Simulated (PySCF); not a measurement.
# C7H12O: a tour of settings, part 2 of 3

PySCF 2.14.0. Atoms count from 0.

### Step 4. Indirect couplings: B3LYP/pcseg-1

What the job is given:

```
{"job": {"kind": "j", "xc": "B3LYP", "basis": "pcseg-1", "scf": {"conv": 1e-07}}, "charge": 0, "multiplicity": 1}
O      2.750492    -0.776177    -0.163070
C      1.500208    -0.205093    -0.421167
C      1.151009     1.087211     0.347886
C     -0.103281     0.409299     0.928021
C     -1.432090     0.862909     0.329125
C     -1.512186     0.150537    -1.022891
C     -0.868424    -1.212587    -0.762055
C      0.269320    -0.905039     0.203717
H      2.844007    -0.894052     0.789186
H      1.451333    -0.111106    -1.507780
H      1.899931     1.350431     1.094017
H      0.958375     1.957289    -0.275506
H     -0.134276     0.377991     2.016917
H     -2.252742     0.534703     0.969328
H     -1.488193     1.946707     0.231714
H     -2.536214     0.062618    -1.382505
H     -0.934652     0.698617    -1.767746
H     -1.588698    -1.879388    -0.284547
H     -0.511982    -1.687366    -1.675539
H      0.532915    -1.756828     0.831075
```

With the program's defaults for keys left out, this is: B3LYP/pcseg-1 indirect spin-spin coupling, non-relativistic, gas phase.

The program printed:

```text
final grid: 154128 points
cycle   1  E = -348.9955132297  dE =  1.116e+00  |g| = 6.825e-01  |ddm| = 4.460e+00
cycle   2  E = -348.9109836964  dE =  8.453e-02  |g| = 9.590e-01  |ddm| = 1.566e+00
cycle   3  E = -349.0966503633  dE = -1.857e-01  |g| = 7.435e-02  |ddm| = 9.702e-01
cycle   4  E = -349.0974469127  dE = -7.965e-04  |g| = 4.160e-02  |ddm| = 9.795e-02
cycle   5  E = -349.0978376403  dE = -3.907e-04  |g| = 7.895e-03  |ddm| = 4.919e-02
cycle   6  E = -349.0978503009  dE = -1.266e-05  |g| = 2.343e-03  |ddm| = 1.145e-02
cycle   7  E = -349.0978515733  dE = -1.272e-06  |g| = 3.444e-04  |ddm| = 2.466e-03
cycle   8  E = -349.0978516017  dE = -2.837e-08  |g| = 6.942e-05  |ddm| = 4.886e-04
converged SCF energy = -349.0978516017

Indirect spin-spin couplings (Hz)
  i      j    bonds     total        FC       PSO       DSO        SD
  0 O    1 C    1     14.340    14.531    -0.054    -0.136         -
  0 O    2 C    2     -1.508    -1.683     0.171     0.004         -
  0 O    3 C    3     -0.550    -0.662     0.085     0.027         -
  0 O    4 C    4     -0.334    -0.350    -0.023     0.040         -
  0 O    6 C    3     -0.593    -0.642     0.025     0.024         -
  0 O    7 C    2     -1.307    -1.527     0.227    -0.007         -
  0 O    8 H    1    -70.870   -59.061   -11.361    -0.447         -
  0 O    9 H    2    -13.291   -12.853    -0.477     0.039         -
  0 O   10 H    3     -2.614    -2.438    -0.136    -0.039         -
  0 O   11 H    3     -1.260    -1.357    -0.086     0.183         -
  0 O   12 H    4      0.257     0.209    -0.069     0.117         -
  0 O   19 H    3     -2.188    -2.029    -0.105    -0.055         -
  1 C    2 C    1     43.893    43.035     0.572     0.286         -
  1 C    3 C    2     -4.755    -4.712    -0.150     0.107         -
  1 C    4 C    3      1.055     1.042     0.022    -0.009         -
  1 C    5 C    3     -0.088    -0.145     0.017     0.040         -
  1 C    6 C    2     -0.449    -0.375    -0.130     0.056         -
  1 C    7 C    1     45.624    44.870     0.434     0.319         -
  1 C    8 H    2     -1.422    -1.368     0.329    -0.383         -
  1 C    9 H    1    158.759   157.865    -0.424     1.318         -
  1 C   10 H    2     -3.552    -3.873     0.321     0.001         -
  1 C   11 H    2     -1.123    -1.317     0.187     0.007         -
  1 C   12 H    3      5.428     5.631     0.063    -0.266         -
  1 C   13 H    4     -0.483    -0.393     0.239    -0.328         -
  1 C   14 H    4     -0.274    -0.254     0.140    -0.160         -
  1 C   16 H    4      0.378     0.197    -0.172     0.352         -
  1 C   17 H    3      8.189     8.277     0.231    -0.319         -
  1 C   18 H    3      5.493     5.429    -0.159     0.223         -
  1 C   19 H    2     -3.053    -3.342     0.251     0.038         -
  2 C    3 C    1     43.430    42.405     0.752     0.272         -
  2 C    4 C    2     -0.841    -0.726    -0.146     0.032         -
  2 C    5 C    3     -0.112    -0.150     0.023     0.014         -
  2 C    6 C    3      2.097     2.103     0.028    -0.034         -
  2 C    7 C    2     -2.398    -2.319    -0.162     0.083         -
  2 C    8 H    3      0.322     0.162     0.078     0.082         -
  2 C    9 H    2     -0.341    -0.448     0.158    -0.050         -
  2 C   10 H    1    150.243   148.747     0.500     0.996         -
  2 C   11 H    1    144.746   143.290     0.454     1.003         -
  2 C   12 H    2     -1.432    -1.564     0.217    -0.085         -
  2 C   13 H    3      6.987     7.118     0.238    -0.369         -
  2 C   14 H    3      5.084     5.006    -0.073     0.151         -
  2 C   18 H    4     -0.313    -0.251     0.185    -0.247         -
  2 C   19 H    3      2.115     2.272     0.136    -0.292         -
  3 C    4 C    1     47.217    47.471    -0.527     0.273         -
  3 C    5 C    2      1.282     1.406    -0.183     0.059         -
  3 C    6 C    2      1.908     2.011    -0.153     0.051         -
  3 C    7 C    1     41.620    40.672     0.643     0.305         -
  3 C    8 H    4     -0.211    -0.258    -0.013     0.060         -
  3 C    9 H    3      2.739     2.855     0.118    -0.235         -
  3 C   10 H    2     -2.121    -2.346     0.255    -0.031         -
  3 C   11 H    2     -1.495    -1.757     0.304    -0.041         -
  3 C   12 H    1    147.737   146.217     0.347     1.173         -
  3 C   13 H    2     -1.789    -1.759    -0.065     0.035         -
  3 C   14 H    2     -1.384    -1.425     0.044    -0.002         -
  3 C   15 H    3      7.379     7.520     0.242    -0.383         -
  3 C   16 H    3      0.419     0.452    -0.042     0.010         -
  3 C   17 H    3      0.268     0.278     0.067    -0.077         -
  3 C   18 H    3      7.211     7.328     0.252    -0.369         -
  3 C   19 H    2     -1.244    -1.448     0.237    -0.032         -
  4 C    5 C    1     44.028    44.128    -0.337     0.238         -
  4 C    6 C    2      1.398     1.537    -0.186     0.047         -
  4 C    7 C    2      1.852     1.946    -0.149     0.055         -
  4 C   10 H    3      3.874     3.999     0.180    -0.305         -
  4 C   11 H    3      5.349     5.267    -0.126     0.208         -
  4 C   12 H    2     -0.704    -0.659     0.018    -0.063         -
  4 C   13 H    1    142.094   140.478     0.654     0.962         -
  4 C   14 H    1    143.581   142.033     0.592     0.956         -
  4 C   15 H    2     -1.072    -1.060     0.101    -0.114         -
  4 C   16 H    2     -2.181    -2.175     0.025    -0.032         -
  4 C   17 H    3      0.490     0.491     0.008    -0.009         -
  4 C   18 H    3      7.188     7.320     0.289    -0.420         -
  4 C   19 H    3      3.081     3.189     0.207    -0.315         -
  5 C    6 C    1     44.003    44.098    -0.333     0.239         -
  5 C    7 C    2      1.028     1.152    -0.190     0.065         -
  5 C    9 H    4      0.540     0.462    -0.149     0.227         -
  5 C   10 H    4     -0.385    -0.286     0.243    -0.342         -
  5 C   12 H    3      5.490     5.619     0.269    -0.397         -
  5 C   13 H    2     -2.444    -2.438     0.060    -0.065         -
  5 C   14 H    2     -0.576    -0.591     0.114    -0.099         -
  5 C   15 H    1    143.102   141.557     0.635     0.910         -
  5 C   16 H    1    140.100   138.461     0.637     1.002         -
  5 C   17 H    2     -2.449    -2.448     0.063    -0.065         -
  5 C   18 H    2     -0.536    -0.551     0.112    -0.097         -
  5 C   19 H    3      5.605     5.733     0.269    -0.398         -
  6 C    7 C    1     45.751    46.074    -0.603     0.280         -
  6 C    8 H    4     -0.192    -0.116     0.188    -0.263         -
  6 C    9 H    3      4.133     4.034    -0.163     0.262         -
  6 C   10 H    4     -0.462    -0.341     0.270    -0.392         -
  6 C   11 H    4      0.300     0.351     0.121    -0.172         -
  6 C   12 H    3      2.980     3.087     0.193    -0.300         -
  6 C   13 H    3      0.472     0.477     0.009    -0.015         -
  6 C   14 H    3      7.217     7.351     0.286    -0.420         -
  6 C   15 H    2     -1.099    -1.088     0.101    -0.112         -
  6 C   16 H    2     -2.090    -2.079     0.017    -0.029         -
  6 C   17 H    1    142.765   141.147     0.648     0.970         -
  6 C   18 H    1    144.026   142.487     0.572     0.966         -
  6 C   19 H    2     -1.488    -1.456     0.015    -0.047         -
  7 C    8 H    3      0.393     0.214     0.017     0.163         -
  7 C    9 H    2     -0.137    -0.315     0.141     0.037         -
  7 C   10 H    3      1.053     1.208     0.081    -0.236         -
  7 C   11 H    3      5.285     5.476     0.101    -0.292         -
  7 C   12 H    2     -0.831    -0.989     0.192    -0.034         -
  7 C   13 H    3      0.084     0.096     0.076    -0.088         -
  7 C   14 H    3      6.086     6.203     0.238    -0.355         -
  7 C   15 H    3      6.911     7.048     0.239    -0.376         -
  7 C   16 H    3      0.365     0.393    -0.064     0.036         -
  7 C   17 H    2     -2.226    -2.200    -0.077     0.051         -
  7 C   18 H    2     -0.902    -0.948     0.024     0.022         -
  7 C   19 H    1    148.952   147.433     0.271     1.248         -
  8 H    9 H    3     11.222    12.674     2.913    -4.365         -
  8 H   10 H    4      0.221    -0.356    -1.193     1.770         -
  8 H   11 H    4     -0.905    -0.288     1.116    -1.733         -
  8 H   12 H    5      0.152    -0.007    -0.375     0.533         -
  8 H   13 H    6     -0.300    -0.032     0.612    -0.881         -
  8 H   14 H    6     -0.337    -0.017     0.699    -1.019         -
  8 H   15 H    6     -0.386     0.024     0.883    -1.293         -
  8 H   16 H    6     -0.365     0.029     0.788    -1.183         -
  8 H   17 H    5     -0.337    -0.037     0.639    -0.938         -
  8 H   18 H    5     -0.369     0.015     0.726    -1.110         -
  8 H   19 H    4      0.227    -0.381    -1.229     1.837         -
  9 H   10 H    3      2.506     3.222     1.363    -2.079         -
  9 H   11 H    3      5.092     4.814    -0.281     0.559         -
  9 H   12 H    4     -1.313    -0.530     1.417    -2.200         -
  9 H   13 H    5     -0.397     0.052     0.983    -1.432         -
  9 H   15 H    5     -0.280    -0.042     0.540    -0.778         -
  9 H   16 H    5      0.727    -0.072    -1.666     2.465         -
  9 H   17 H    4     -0.756    -0.317     0.939    -1.378         -
  9 H   18 H    4      0.349    -0.275    -1.228     1.852         -
  9 H   19 H    3      1.497     2.162     1.295    -1.959         -
 10 H   11 H    2    -12.324   -11.984     1.638    -1.978         -
 10 H   12 H    3      7.483     7.245    -0.197     0.435         -
 10 H   14 H    4     -0.438    -0.186     0.473    -0.725         -
 10 H   15 H    5     -0.646    -0.138     1.069    -1.577         -
 10 H   16 H    5     -0.161     0.216     0.701    -1.078         -
 10 H   17 H    5     -0.526    -0.047     1.047    -1.526         -
 10 H   18 H    5     -0.521    -0.026     1.021    -1.516         -
 10 H   19 H    4      1.338     1.633     0.566    -0.861         -
 11 H   12 H    3      2.845     3.491     1.269    -1.915         -
 11 H   13 H    4     -0.688    -0.228     0.944    -1.404         -
 11 H   14 H    4      0.218    -0.369    -1.191     1.778         -
 11 H   15 H    5     -0.243     0.048     0.608    -0.898         -
 11 H   16 H    5      0.614     0.033    -1.278     1.858         -
 11 H   17 H    5     -0.438     0.035     1.029    -1.502         -
 11 H   18 H    5     -0.231     0.029     0.548    -0.808         -
 11 H   19 H    4     -1.865    -1.073     1.432    -2.225         -
 12 H   13 H    3      6.018     5.816    -0.289     0.491         -
 12 H   14 H    3      0.050     0.417     0.707    -1.073         -
 12 H   16 H    4     -1.146    -0.498     1.235    -1.883         -
 12 H   17 H    4     -0.399    -0.165     0.391    -0.624         -
 12 H   18 H    4     -1.169    -0.526     1.292    -1.934         -
 12 H   19 H    3      5.440     5.253    -0.119     0.306         -
 13 H   14 H    2    -10.959   -10.598     1.685    -2.046         -
 13 H   15 H    3      4.971     4.888    -0.052     0.136         -
 13 H   16 H    3      9.410    10.314     1.648    -2.552         -
 13 H   18 H    4     -1.008    -0.427     1.174    -1.755         -
 13 H   19 H    4     -0.451    -0.187     0.470    -0.735         -
 14 H   15 H    3      0.013     0.349     0.651    -0.987         -
 14 H   16 H    3      4.817     4.685    -0.156     0.288         -
 14 H   17 H    4     -1.016    -0.430     1.179    -1.765         -
 14 H   19 H    4     -1.027    -0.385     1.293    -1.934         -
 15 H   16 H    2    -10.775   -10.407     1.660    -2.028         -
 15 H   17 H    3      4.881     4.805    -0.036     0.112         -
 15 H   18 H    3      0.002     0.328     0.637    -0.963         -
 16 H   17 H    3      9.584    10.488     1.654    -2.557         -
 16 H   18 H    3      4.689     4.555    -0.152     0.285         -
 16 H   19 H    4     -1.125    -0.491     1.202    -1.837         -
 17 H   18 H    2    -10.918   -10.558     1.677    -2.038         -
 17 H   19 H    3      5.908     5.725    -0.266     0.450         -
 18 H   19 H    3      0.135     0.424     0.603    -0.893         -
```

Run time: 22 s. Hardware: 1 thread of AMD EPYC 9R14, shared host; peak memory 0.89 GiB.

This basis has no tight s functions, so the Fermi-contact terms are rough.

A choice of the couplings up to four bonds, sorted by the number of bonds; isotopes 13C, 1H, 17O:

```csv
pair,bonds,J (Hz),Fermi contact (Hz),dihedral (°)
C1–H9,1,158.8,157.9,–
C2–H10,1,150.2,148.7,–
C7–H19,1,149.0,147.4,–
C3–H12,1,147.7,146.2,–
C2–H11,1,144.7,143.3,–
C6–H18,1,144.0,142.5,–
C4–H14,1,143.6,142.0,–
C5–H15,1,143.1,141.6,–
C6–H17,1,142.8,141.1,–
O0–H9,2,-13.3,-12.9,–
H10–H11,2,-12.3,-12.0,–
H13–H14,2,-11.0,-10.6,–
H17–H18,2,-10.9,-10.6,–
H15–H16,2,-10.8,-10.4,–
C1–C3,2,-4.8,-4.7,–
C1–H10,2,-3.6,-3.9,–
C1–H19,2,-3.1,-3.3,–
C5–H17,2,-2.4,-2.4,–
H8–H9,3,11.2,12.7,-179
H16–H17,3,9.6,10.5,-162
H13–H16,3,9.4,10.3,161
C1–H17,3,8.2,8.3,168
H10–H12,3,7.5,7.2,6
C3–H15,3,7.4,7.5,158
C6–H14,3,7.2,7.4,158
C3–H18,3,7.2,7.3,146
C4–H18,3,7.2,7.3,-158
H11–H19,4,-1.9,-1.1,–
H10–H19,4,1.3,1.6,–
H9–H12,4,-1.3,-0.5,–
H12–H18,4,-1.2,-0.5,–
H12–H16,4,-1.1,-0.5,–
H16–H19,4,-1.1,-0.5,–
H14–H19,4,-1.0,-0.4,–
H14–H17,4,-1.0,-0.4,–
H13–H18,4,-1.0,-0.4,–
```

The spin-dipole term was not solved, so all couplings lack that part.

The response was solved for the nuclei of C, H alone, so couplings that need other nuclei can be missing.

Quadrupole couplings from the field gradients of the same density:

```csv
atom,isotope,eQq/h (MHz),η
O0,17O,11.3,0.93
```

(Part 2 of 3 ends here.)
